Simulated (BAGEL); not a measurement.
# AlSiH3Cl2 (SMILES [SiH3][Al]([Cl])[Cl]): a chain of runs

We compute the energy (NEVPT2(2,4)/ANO-RCC-MB), then the energy (NEVPT2(2,4)/ANO-RCC-VDZ), then the energy, then the energy (NEVPT2(2,4)/ANO-RCC-VDZP), then the energy of AlSiH3Cl2. 

The results are computed with BAGEL 1.2.2.

## 1. The system as given

AlSiH3Cl2 has 7 atoms, charge 0, and is taken as a singlet. As SMILES, `[SiH3][Al]([Cl])[Cl]`. The Si1–Al2 distance was set to 3.892 Å, away from the relaxed value. At this shape the atoms don't form one bonded unit as the SMILES string has it.

Bond lengths: Al2–Cl3 2.091 Å, Al2–Cl4 2.091 Å, Si1–H5 1.486 Å, Si1–H6 1.488 Å, Si1–H7 1.488 Å. Angles: Cl3–Al2–Cl4 117.0°, H5–Si1–H6 109.1°, H5–Si1–H7 109.0°, H6–Si1–H7 108.3°.

## 2. The energy at NEVPT2(2,4)/ANO-RCC-MB (DKH2, density fitting with tzvpp-jkfit, property bond stretch) (run 1)

File input.json:

```json
{ "bagel": [

{
  "title": "molecule",
  "basis": "ano-rcc-mb.json",
  "df_basis": "tzvpp-jkfit",
  "angstrom": "true",
  "dkh": "true",
  "geometry": [
    { "atom": "Si", "xyz": [   -0.994365,    2.302972,   -0.623063 ] },
    { "atom": "Al", "xyz": [    0.497800,   -1.172400,    0.296300 ] },
    { "atom": "Cl", "xyz": [    2.290200,   -1.318600,    1.363300 ] },
    { "atom": "Cl", "xyz": [   -0.432100,   -2.964700,   -0.245300 ] },
    { "atom": "H", "xyz": [   -2.269165,    2.157072,   -1.373263 ] },
    { "atom": "H", "xyz": [   -1.247465,    3.084372,    0.617837 ] },
    { "atom": "H", "xyz": [   -0.021965,    3.056472,   -1.460563 ] }
  ]
},
{ "title": "hf" },
{ "title": "nevpt2", "nstate": 1, "nact": 4, "nclosed": 31, "maxiter": 200, "natocc": "true", "ncore": 20 }

]}
```

The basis set ANO-RCC-MB is read from a file made from the Basis Set Exchange's data (not shown).

Started as:

```sh
$ BAGEL_NUM_THREADS=1 BAGEL input.json > input.out
```

Log:

```text
* using 1 threads per process

  ===============================================================
  ===============================================================

  *** Geometry ***

  { "atom" : "Si", "xyz" : [     -1.879078,      4.351986,     -1.177418 ] },
  { "atom" : "Al", "xyz" : [      0.940706,     -2.215515,      0.559926 ] },
  { "atom" : "Cl", "xyz" : [      4.327851,     -2.491793,      2.576264 ] },
  { "atom" : "Cl", "xyz" : [     -0.816551,     -5.602471,     -0.463550 ] },
  { "atom" : "H", "xyz" : [     -4.288100,      4.076275,     -2.595091 ] },
  { "atom" : "H", "xyz" : [     -2.357367,      5.828618,      1.167543 ] },
  { "atom" : "H", "xyz" : [     -0.041508,      5.775895,     -2.760064 ] },

  Number of auxiliary basis functions:      566

  Since a DF basis is specified, we compute 2- and 3-index integrals:
    o Being stored without compression. Storage requirement is 0.007 GB

  Number of basis functions:       39
  Number of electrons      :       64

    * METHOD: MOLECULE                             0.35

  *** RHF ***

  === Nuclear Repulsion ===
   256.2694557211

      * DIIS with orbital gradients will be used.

  === RHF iteration (ano-rcc-mb.json) ===
      0      -1455.30265471          0.00583032           0.05
      1      -1455.34093267          0.00133131           0.04
      2      -1455.34293882          0.00039558           0.04
      3      -1455.34322656          0.00005221           0.04
      4      -1455.34323190          0.00001326           0.04
      5      -1455.34323218          0.00000285           0.04
      6      -1455.34323219          0.00000081           0.04
      7      -1455.34323219          0.00000007           0.04
      8      -1455.34323219          0.00000002           0.04
      9      -1455.34323219          0.00000000           0.04
    * SCF iteration converged.

    * Permanent dipole moment:
           (    0.417947,    -0.916514,     0.253115) a.u.

    * METHOD: HF                                   0.77

    * freezing 20 orbitals
  ---------------------------
      CASSCF calculation
  ---------------------------

    * nstate   :      1
    * nclosed  :     31
    * nact     :      4
    * nvirt    :      4
  === CASSCF iteration (ano-rcc-mb.json) ===

    * Using the second-order algorithm

      0  0     -1455.38606363     3.29e-03      0.02

      1  0     -1455.39004576     2.00e-04      0.19

      2  0     -1455.39008853     1.87e-05      0.19

      3  0     -1455.39012200     1.99e-05      0.18

      4  0     -1455.39012460     3.90e-06      0.18

      5  0     -1455.39012461     3.91e-07      0.18

      6  0     -1455.39012461     2.62e-08      0.19

      7  0     -1455.39012461     2.03e-09      0.18

    * Second-order optimization converged. *

     guess   0:   closed 1...                 open ....

  === FCI iteration ===

      0  0     -1455.34294574     2.62e-02      0.00
      1  0     -1455.38989163     2.41e-03      0.00
      2  0     -1455.39010121     6.28e-04      0.00
      3  0     -1455.39012408     1.33e-04      0.00
      4  0     -1455.39012461     2.50e-06      0.00
      5  0     -1455.39012461     1.70e-07      0.00
      6  0     -1455.39012461     1.02e-08      0.00
      7  0     -1455.39012461     9.20e-10      0.00
      8  0 *   -1455.39012461     6.86e-11      0.00

     * ci vector, state   0, <S^2> = 0.0000
       2...    -0.9082276389
       .2..     0.4179466308

  === DF-NEVPT2 calculation ===

    * 3-index integral transformation done
    * assembly done

      NEVPT2 correlation energy:   -0.0551245794      0.00

          (+0)     -0.0247349188
          (+0)'    -0.0033825427
          (+1)     -0.0139380263
          (+1)'    -0.0014046916
          (+2)     -0.0097250006
          (-1)     -0.0017863350
          (-1)'    -0.0000004487
          (-2)     -0.0001526156

      NEVPT2 total energy:       -1455.4452491926

    * METHOD: NEVPT2                               1.69

  ===============================================================
```

It took 2.9 s on 1 thread of Arm Neoverse V1, shared host; peak memory 0.083 GiB.

## 3. The energy at NEVPT2(2,4)/ANO-RCC-VDZ (DKH2, density fitting with tzvpp-jkfit, property bond stretch) (run 2)

File input.json:

```json
{ "bagel": [

{
  "title": "molecule",
  "basis": "ano-rcc-vdz.json",
  "df_basis": "tzvpp-jkfit",
  "angstrom": true,
  "dkh": true,
  "geometry": [
    { "atom": "Si", "xyz": [      -0.434800,       0.999700,      -0.278300 ] },
    { "atom": "Al", "xyz": [       0.497800,      -1.172400,       0.296300 ] },
    { "atom": "Cl", "xyz": [       2.290200,      -1.318600,       1.363300 ] },
    { "atom": "Cl", "xyz": [      -0.432100,      -2.964700,      -0.245300 ] },
    { "atom": "H", "xyz": [      -1.709600,       0.853800,      -1.028500 ] },
    { "atom": "H", "xyz": [      -0.687900,       1.781100,       0.962600 ] },
    { "atom": "H", "xyz": [       0.537600,       1.753200,      -1.115800 ] }
  ]
},

{ "title": "hf" },

{ "title": "nevpt2", "nstate": 1, "nact": 4, "nclosed": 31, "maxiter": 200, "natocc": true, "ncore": 20 }

]}
```

The basis set ANO-RCC-VDZ is read from a file made from the Basis Set Exchange's data (not shown).

Started as:

```sh
$ BAGEL_NUM_THREADS=1 BAGEL input.json > input.out
```

Log:

```text
* using 1 threads per process

  ===============================================================
  ===============================================================

  *** Geometry ***

  { "atom" : "Si", "xyz" : [     -0.821653,      1.889159,     -0.525911 ] },
  { "atom" : "Al", "xyz" : [      0.940706,     -2.215515,      0.559926 ] },
  { "atom" : "Cl", "xyz" : [      4.327851,     -2.491793,      2.576264 ] },
  { "atom" : "Cl", "xyz" : [     -0.816551,     -5.602471,     -0.463550 ] },
  { "atom" : "H", "xyz" : [     -3.230676,      1.613448,     -1.943583 ] },
  { "atom" : "H", "xyz" : [     -1.299943,      3.365791,      1.819050 ] },
  { "atom" : "H", "xyz" : [      1.015917,      3.313068,     -2.108556 ] },

  Number of auxiliary basis functions:      566

  Since a DF basis is specified, we compute 2- and 3-index integrals:
    o Being stored without compression. Storage requirement is 0.015 GB

  Number of basis functions:       58
  Number of electrons      :       64

    * METHOD: MOLECULE                             0.38

  *** RHF ***

  === Nuclear Repulsion ===
   291.8338796347

      * DIIS with orbital gradients will be used.

  === RHF iteration (ano-rcc-vdz.json) ===
      0      -1455.44462214          0.01165194           0.07
      1      -1455.51362897          0.00407226           0.07
      2      -1455.52138532          0.00081206           0.07
      3      -1455.52188909          0.00009036           0.07
      4      -1455.52190082          0.00002126           0.07
      5      -1455.52190138          0.00000367           0.07
      6      -1455.52190139          0.00000102           0.07
      7      -1455.52190140          0.00000019           0.07
      8      -1455.52190140          0.00000005           0.07
      9      -1455.52190140          0.00000002           0.07
     10      -1455.52190140          0.00000000           0.07
    * SCF iteration converged.

    * Permanent dipole moment:
           (    0.515781,    -1.132114,     0.312188) a.u.

    * METHOD: HF                                   1.14

    * freezing 20 orbitals
  ---------------------------
      CASSCF calculation
  ---------------------------

    * nstate   :      1
    * nclosed  :     31
    * nact     :      4
    * nvirt    :     23
  === CASSCF iteration (ano-rcc-vdz.json) ===

    * Using the second-order algorithm

      0  0     -1455.52354573     2.47e-04      0.03

      1  0     -1455.53190441     5.43e-04      0.29

      2  0     -1455.53352924     6.12e-05      0.29

      3  0     -1455.53355068     8.11e-06      0.31

      4  0     -1455.53355076     1.80e-06      0.31

      5  0     -1455.53355076     3.98e-07      0.32

      6  0     -1455.53355076     8.62e-08      0.31

      7  0     -1455.53355076     1.84e-08      0.31

      8  0     -1455.53355076     3.91e-09      0.26

    * Second-order optimization converged. *

     guess   0:   closed 1...                 open ....

  === FCI iteration ===

      0  0     -1455.52184467     2.51e-02      0.00
      1  0     -1455.53354119     6.32e-04      0.00
      2  0     -1455.53355067     6.01e-05      0.00
      3  0     -1455.53355076     3.21e-07      0.00
      4  0     -1455.53355076     2.58e-08      0.00
      5  0     -1455.53355076     4.44e-10      0.00
      6  0 *   -1455.53355076     1.42e-11      0.00

     * ci vector, state   0, <S^2> = 0.0000
       2...     0.9932141432
       .2..    -0.0930145240
       ..2.    -0.0529724815

  === DF-NEVPT2 calculation ===

    * 3-index integral transformation done
    * assembly done

      NEVPT2 correlation energy:   -0.1515296361      0.04

          (+0)     -0.1034746116
          (+0)'    -0.0114476582
          (+1)     -0.0261222282
          (+1)'    -0.0009870038
          (+2)     -0.0048434435
          (-1)     -0.0041870975
          (-1)'    -0.0000119671
          (-2)     -0.0004556263

      NEVPT2 total energy:       -1455.6850804008

    * METHOD: NEVPT2                               2.95

  ===============================================================
```

It took 4.8 s on 1 thread of Arm Neoverse V1, shared host; peak memory 0.11 GiB.

Runs 3 to 4 aren't shown in full; the table further down has their settings and results.

## 4. The energy at NEVPT2(2,4)/ANO-RCC-VDZP (DKH2, density fitting with tzvpp-jkfit, property bond stretch) (run 5)

File job.json:

```json
{ "bagel" : [

{
  "title" : "molecule",
  "basis" : "ano-rcc-vdzp.json",
  "df_basis" : "tzvpp-jkfit",
  "angstrom" : "true",
  "dkh" : "true",
  "geometry" : [
    { "atom" : "Si", "xyz" : [      -0.994365,       2.302972,      -0.623063 ] },
    { "atom" : "Al", "xyz" : [       0.497800,      -1.172400,       0.296300 ] },
    { "atom" : "Cl", "xyz" : [       2.290200,      -1.318600,       1.363300 ] },
    { "atom" : "Cl", "xyz" : [      -0.432100,      -2.964700,      -0.245300 ] },
    { "atom" : "H", "xyz" : [      -2.269165,       2.157072,      -1.373263 ] },
    { "atom" : "H", "xyz" : [      -1.247465,       3.084372,       0.617837 ] },
    { "atom" : "H", "xyz" : [      -0.021965,       3.056472,      -1.460563 ] }
  ]
},

{
  "title" : "hf"
},

{
  "title" : "nevpt2",
  "nstate" : 1,
  "nact" : 4,
  "nclosed" : 31,
  "maxiter" : 200,
  "natocc" : "true",
  "ncore" : 20
}

]}
```

The basis set ANO-RCC-VDZP is read from a file made from the Basis Set Exchange's data (not shown).

Started as:

```sh
$ BAGEL_NUM_THREADS=1 BAGEL job.json > job.out
```

Log:

```text
* using 1 threads per process

  ===============================================================
  ===============================================================

  *** Geometry ***

  { "atom" : "Si", "xyz" : [     -1.879078,      4.351986,     -1.177418 ] },
  { "atom" : "Al", "xyz" : [      0.940706,     -2.215515,      0.559926 ] },
  { "atom" : "Cl", "xyz" : [      4.327851,     -2.491793,      2.576264 ] },
  { "atom" : "Cl", "xyz" : [     -0.816551,     -5.602471,     -0.463550 ] },
  { "atom" : "H", "xyz" : [     -4.288100,      4.076275,     -2.595091 ] },
  { "atom" : "H", "xyz" : [     -2.357367,      5.828618,      1.167543 ] },
  { "atom" : "H", "xyz" : [     -0.041508,      5.775895,     -2.760064 ] },

  Number of auxiliary basis functions:      566

  Since a DF basis is specified, we compute 2- and 3-index integrals:
    o Being stored without compression. Storage requirement is 0.034 GB

  Number of basis functions:       87
  Number of electrons      :       64

    * METHOD: MOLECULE                             0.61

  *** RHF ***

  === Nuclear Repulsion ===
   256.2694557211

      * DIIS with orbital gradients will be used.

  === RHF iteration (ano-rcc-vdzp.json) ===
      0      -1455.44565697          0.00958091           0.12
      1      -1455.53261554          0.00414031           0.11
      2      -1455.54821051          0.00109063           0.11
      3      -1455.55003398          0.00020933           0.11
      4      -1455.55009080          0.00005192           0.11
      5      -1455.55009613          0.00001559           0.11
      6      -1455.55009650          0.00000378           0.11
      7      -1455.55009653          0.00000101           0.11
      8      -1455.55009653          0.00000021           0.11
      9      -1455.55009653          0.00000006           0.11
     10      -1455.55009653          0.00000002           0.11
     11      -1455.55009653          0.00000001           0.11
    * SCF iteration converged.

    * Permanent dipole moment:
           (    0.379520,    -0.841321,     0.230759) a.u.

    * METHOD: HF                                   2.14

    * freezing 20 orbitals
  ---------------------------
      CASSCF calculation
  ---------------------------

    * nstate   :      1
    * nclosed  :     31
    * nact     :      4
    * nvirt    :     52
  === CASSCF iteration (ano-rcc-vdzp.json) ===

    * Using the second-order algorithm

      0  0     -1455.57784303     2.13e-03      0.04

      1  0     -1455.59186986     4.43e-04      0.60

      2  0     -1455.59314892     8.40e-05      0.48

      3  0     -1455.59317511     6.65e-06      0.53

      4  0     -1455.59319170     5.80e-06      0.52

      5  0     -1455.59357054     4.71e-05      0.47

      6  0     -1455.59374969     1.95e-05      0.52

      7  0     -1455.59387352     1.22e-05      0.53

      8  0     -1455.59427861     1.01e-04      0.49

      9  0     -1455.59432017     1.47e-05      0.58

     10  0     -1455.59432038     2.42e-06      0.59

     11  0     -1455.59432039     4.89e-07      0.64

     12  0     -1455.59432039     1.02e-07      0.62

     13  0     -1455.59432039     2.18e-08      0.57

     14  0     -1455.59432039     4.70e-09      0.52

    * Second-order optimization converged. *

     guess   0:   closed 1...                 open ....

  === FCI iteration ===

      0  0     -1455.54742699     3.08e-02      0.00
      1  0     -1455.59392153     2.68e-03      0.00
      2  0     -1455.59429380     9.19e-04      0.00
      3  0     -1455.59432039     4.38e-06      0.00
      4  0     -1455.59432039     3.55e-07      0.00
      5  0     -1455.59432039     1.83e-08      0.00
      6  0     -1455.59432039     8.61e-10      0.00
      7  0 *   -1455.59432039     1.02e-12      0.00

     * ci vector, state   0, <S^2> = 0.0000
       2...    -0.9279615971
       .2..     0.3662022017
       ..2.     0.0544237454

  === DF-NEVPT2 calculation ===

    * 3-index integral transformation done
    * assembly done

      NEVPT2 correlation energy:   -0.4128998920      0.15

          (+0)     -0.3578739384
          (+0)'    -0.0138574570
          (+1)     -0.0208993382
          (+1)'    -0.0005145480
          (+2)     -0.0018492036
          (-1)     -0.0173263164
          (-1)'    -0.0000114605
          (-2)     -0.0005676299

      NEVPT2 total energy:       -1456.0072202789

    * METHOD: NEVPT2                               8.90

  ===============================================================
```

Run time: 12 s. Hardware: 1 thread of Arm Neoverse V1, shared host; peak memory 0.16 GiB.

## 5. The series

```
run                                                                                     level    partner   energy (Eh)  wall time
  1    NEVPT2(2,4)/ANO-RCC-MB (DKH2, density fitting with tzvpp-jkfit, property bond stretch)  stretched  -1455.445249      2.9 s
  2   NEVPT2(2,4)/ANO-RCC-VDZ (DKH2, density fitting with tzvpp-jkfit, property bond stretch)       base  -1455.685080      4.8 s
  3   NEVPT2(2,4)/ANO-RCC-VDZ (DKH2, density fitting with tzvpp-jkfit, property bond stretch)  stretched  -1455.612269      5.4 s
  4  NEVPT2(2,4)/ANO-RCC-VDZP (DKH2, density fitting with tzvpp-jkfit, property bond stretch)       base  -1456.088430      9.9 s
  5  NEVPT2(2,4)/ANO-RCC-VDZP (DKH2, density fitting with tzvpp-jkfit, property bond stretch)  stretched  -1456.007220       12 s
```

## 6. Summary of results

| quantity | value |
| --- | --- |
| run 5, NEVPT2(2,4)/ANO-RCC-VDZP: total energy | -1456.00722 Eh |
| energy change with the Si1–Al2 bond stretched from 2.433 to 3.892 Å, NEVPT2(2,4)/ANO-RCC-VDZ | 1.981 eV |
| energy change with the Si1–Al2 bond stretched from 2.433 to 3.892 Å, NEVPT2(2,4)/ANO-RCC-VDZP | 2.210 eV |

**Reading.** At NEVPT2(2,4)/ANO-RCC-VDZ: with the Si1–Al2 bond stretched from 2.433 to 3.892 Å the energy rises by 1.98 eV (46 kcal/mol). The first shape isn't relaxed at this level, so the change isn't measured from a minimum. At NEVPT2(2,4)/ANO-RCC-VDZP: with the Si1–Al2 bond stretched from 2.433 to 3.892 Å the energy rises by 2.21 eV (213 kJ/mol). In run 1 the basis is minimal, so dipoles, gaps and forces are rough. All runs together took 35 s, the longest 12 s.
